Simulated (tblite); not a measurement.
**BSiH3Cl2 (BCl2(SiH3)): IPEA1-xTB**

Aim: the solvation energy at fixed shape (GBSA, methanol) of BSiH3Cl2 (BCl2(SiH3)) at IPEA1-xTB, from 2 runs. Input form: a Python script.

The calculation is run with tblite 0.8.0.

2 further runs of the same task are left out: 2 set aside as unsound or not needed.

### Step 1. The structure to begin with

BSiH3Cl2 has 7 atoms, charge 0, and is taken as a singlet. As SMILES, `[SiH3]B(Cl)Cl`. The shape is that of a GFN2-xTB optimisation.

Bond lengths: B1–Cl2 1.723 Å, B1–Cl3 1.722 Å, B1–Si4 1.995 Å, Si4–H5 1.465 Å, Si4–H6 1.465 Å, Si4–H7 1.467 Å. Angles: Cl2–B1–Cl3 116.4°, Cl2–B1–Si4 121.7°, Cl3–B1–Si4 121.9°, B1–Si4–H5 112.4°, B1–Si4–H6 112.3°, B1–Si4–H7 111.2°, H5–Si4–H6 107.4°, H5–Si4–H7 106.6°, H6–Si4–H7 106.6°.

### Step 2. A calculation of the kind “dissociation” at IPEA1-xTB

File xtb_job.py:

```python
import json
import numpy as np
from tblite.interface import Calculator

symbols = ["B", "Cl", "Cl", "Si", "H", "H", "H"]
numbers = np.array([5, 17, 17, 14, 1, 1, 1])
positions = np.array([  # bohr
    [1.047645, 1.828650, 0.022885],
    [4.302566, 1.934834, 0.063797],
    [-0.490327, 4.695365, -0.067822],
    [-0.829609, -1.440557, 0.015042],
    [-3.326183, -1.225884, 1.192228],
    [0.543523, -3.443856, 1.344200],
    [-1.247616, -2.348533, -2.570330],
])

def run(atoms, charge, uhf):
    xtb = Calculator("IPEA1-xTB", numbers[atoms], positions[atoms], charge=charge, uhf=uhf)
    xtb.set("verbosity", 0)
    xtb.add("spin-polarization", 1.0)
    return xtb.singlepoint()

sp = run(list(range(len(numbers))), 0, 0)
a, b = [0, 1, 2, 3, 5, 6], [4]  # atoms on either side of the bond
channels = [[0, 1, 0, 1], [1, 0, -1, 0]]  # charge and unpaired electrons of a, then of b
print(f"whole molecule: E = {sp.get('energy'):.8f} Eh")
print("fragment a:", " ".join(symbols[i] for i in a), "  fragment b:", " ".join(symbols[i] for i in b))
de = []
for qa, na, qb, nb in channels:
    ea, eb = run(a, qa, na).get("energy"), run(b, qb, nb).get("energy")
    de.append(float(ea + eb - sp.get("energy")))
    print(f"a({qa:+d}, {na}) + b({qb:+d}, {nb}): E(a) = {ea:.6f}, E(b) = {eb:.6f} Eh, snapping energy {de[-1] * 27.211386:.3f} eV")
out = {k: np.asarray(sp.get(k)).tolist() for k in ("energy", "gradient", "charges", "dipole", "orbital-energies", "orbital-occupations")}
out.update(symbols=symbols, positions=(positions * 0.529177210903).tolist(), snap=de)
json.dump(out, open("results.json", "w"))
```

Started as:

```bash
$ python xtb_job.py
```

The program printed:

```text
whole molecule: E = -13.97165957 Eh
fragment a: B Cl Cl Si H H   fragment b: H
a(+0, 1) + b(+0, 1): E(a) = -13.322624, E(b) = -0.422487 Eh, snapping energy 6.165 eV
a(+1, 0) + b(-1, 0): E(a) = -12.875488, E(b) = -0.620929 Eh, snapping energy 12.932 eV
```

Wall time 0.38 s (1 thread of Intel Xeon at 2.50GHz (Skylake/Cascade Lake), shared host); peak memory 0.069 GiB.

### Step 3. A calculation of the kind “dissociation” at IPEA1-xTB (GBSA methanol)

File molecule.sdf:

```

     RDKit          3D

  7  6  0  0  0  0  0  0  0  0999 V2000
    0.5544    0.9677    0.0121 B   0  0  0  0  0  0  0  0  0  0  0  0
    2.2768    1.0239    0.0338 Cl  0  0  0  0  0  0  0  0  0  0  0  0
   -0.2595    2.4847   -0.0359 Cl  0  0  0  0  0  0  0  0  0  0  0  0
   -0.4390   -0.7623    0.0080 Si  0  0  0  0  0  4  0  0  0  0  0  0
   -1.7601   -0.6487    0.6309 H   0  0  0  0  0  0  0  0  0  0  0  0
    0.2876   -1.8224    0.7113 H   0  0  0  0  0  0  0  0  0  0  0  0
   -0.6602   -1.2428   -1.3602 H   0  0  0  0  0  0  0  0  0  0  0  0
  2  1  1  0
  3  1  1  0
  4  1  1  0
  5  4  1  0
  6  4  1  0
  7  4  1  0
M  END
$$$$
```

File calc.py:

```python
"""IPEA1-xTB bond snapping energies"""
import json
import numpy as np
from tblite.interface import Calculator
from rdkit import Chem

mol = Chem.MolFromMolFile("molecule.sdf", removeHs=False, sanitize=False)
symbols = [a.GetSymbol() for a in mol.GetAtoms()]
numbers = np.array([a.GetAtomicNum() for a in mol.GetAtoms()])
positions = mol.GetConformer().GetPositions() / 0.5291772

def run(atoms, charge, uhf):
    tb = Calculator("IPEA1-xTB", numbers[atoms], positions[atoms], charge=charge, uhf=uhf)
    tb.set("verbosity", 0)
    tb.add("spin-polarization", 1.0)
    tb.add("gbsa-solvation", "methanol")
    return tb.singlepoint()

sp = run(list(range(len(numbers))), 0, 0)
a, b = [0, 2, 3, 4, 5, 6], [1]  # atoms on either side of the bond
channels = [[0, 1, 0, 1], [1, 0, -1, 0], [-1, 0, 1, 0]]  # charge and unpaired electrons of a, then of b
print(f"whole molecule: E = {sp.get('energy'):.8f} Eh")
print("fragment a:", " ".join(symbols[i] for i in a), "  fragment b:", " ".join(symbols[i] for i in b))
de = []
for qa, na, qb, nb in channels:
    ea, eb = run(a, qa, na).get("energy"), run(b, qb, nb).get("energy")
    de.append(float(ea + eb - sp.get("energy")))
    print(f"a({qa:+d}, {na}) + b({qb:+d}, {nb}): E(a) = {ea:.6f}, E(b) = {eb:.6f} Eh, snapping energy {de[-1] * 2625.4996:.3f} kJ/mol")
out = {k: np.asarray(sp.get(k)).tolist() for k in ("energy", "gradient", "charges", "dipole", "orbital-energies", "orbital-occupations")}
out.update(symbols=symbols, positions=(positions * 0.529177210903).tolist(), snap=de)
json.dump(out, open("results.json", "w"))
```

Started as:

```bash
$ python calc.py
```

The program printed:

```text
whole molecule: E = -13.97438412 Eh
fragment a: B Cl Si H H H   fragment b: Cl
a(+0, 1) + b(+0, 1): E(a) = -9.430556, E(b) = -4.281412 Eh, snapping energy 688.972 kJ/mol
a(+1, 0) + b(-1, 0): E(a) = -9.054513, E(b) = -4.791858 Eh, snapping energy 336.098 kJ/mol
a(-1, 0) + b(+1, 0): E(a) = -9.760636, E(b) = -3.646093 Eh, snapping energy 1490.379 kJ/mol
```

It took 0.48 s on 1 thread of Intel Xeon at 2.50GHz (Skylake/Cascade Lake), shared host; peak memory 0.069 GiB.

### Step 4. Summary of results

Level: IPEA1-xTB.

```
                                        quantity         value
                         gas phase: total energy  -13.97166 Eh
                        gas phase: dipole moment        0.45 D
                          gas phase: HOMO energy     -12.56 eV
                          gas phase: LUMO energy      -8.96 eV
                        gas phase: HOMO–LUMO gap       3.61 eV
             gas phase: largest force on an atom    0.880 eV/Å
                    GBSA, methanol: total energy  -13.97438 Eh
                   GBSA, methanol: dipole moment        0.55 D
                     GBSA, methanol: HOMO energy     -12.58 eV
                     GBSA, methanol: LUMO energy      -8.98 eV
                   GBSA, methanol: HOMO–LUMO gap       3.60 eV
        GBSA, methanol: largest force on an atom    0.850 eV/Å
energy change from gas to solvent at fixed shape     -0.074 eV
```

**Reading.** The solvent model (GBSA, methanol) lowers the energy by 0.07 eV (−7.2 kJ/mol) at the same shape. The largest force (GBSA, methanol) is 0.85 eV/Å: the shape isn't a stationary point for this species at this level. The largest force (gas phase) is 0.88 eV/Å: the shape isn't a stationary point for this species at this level.
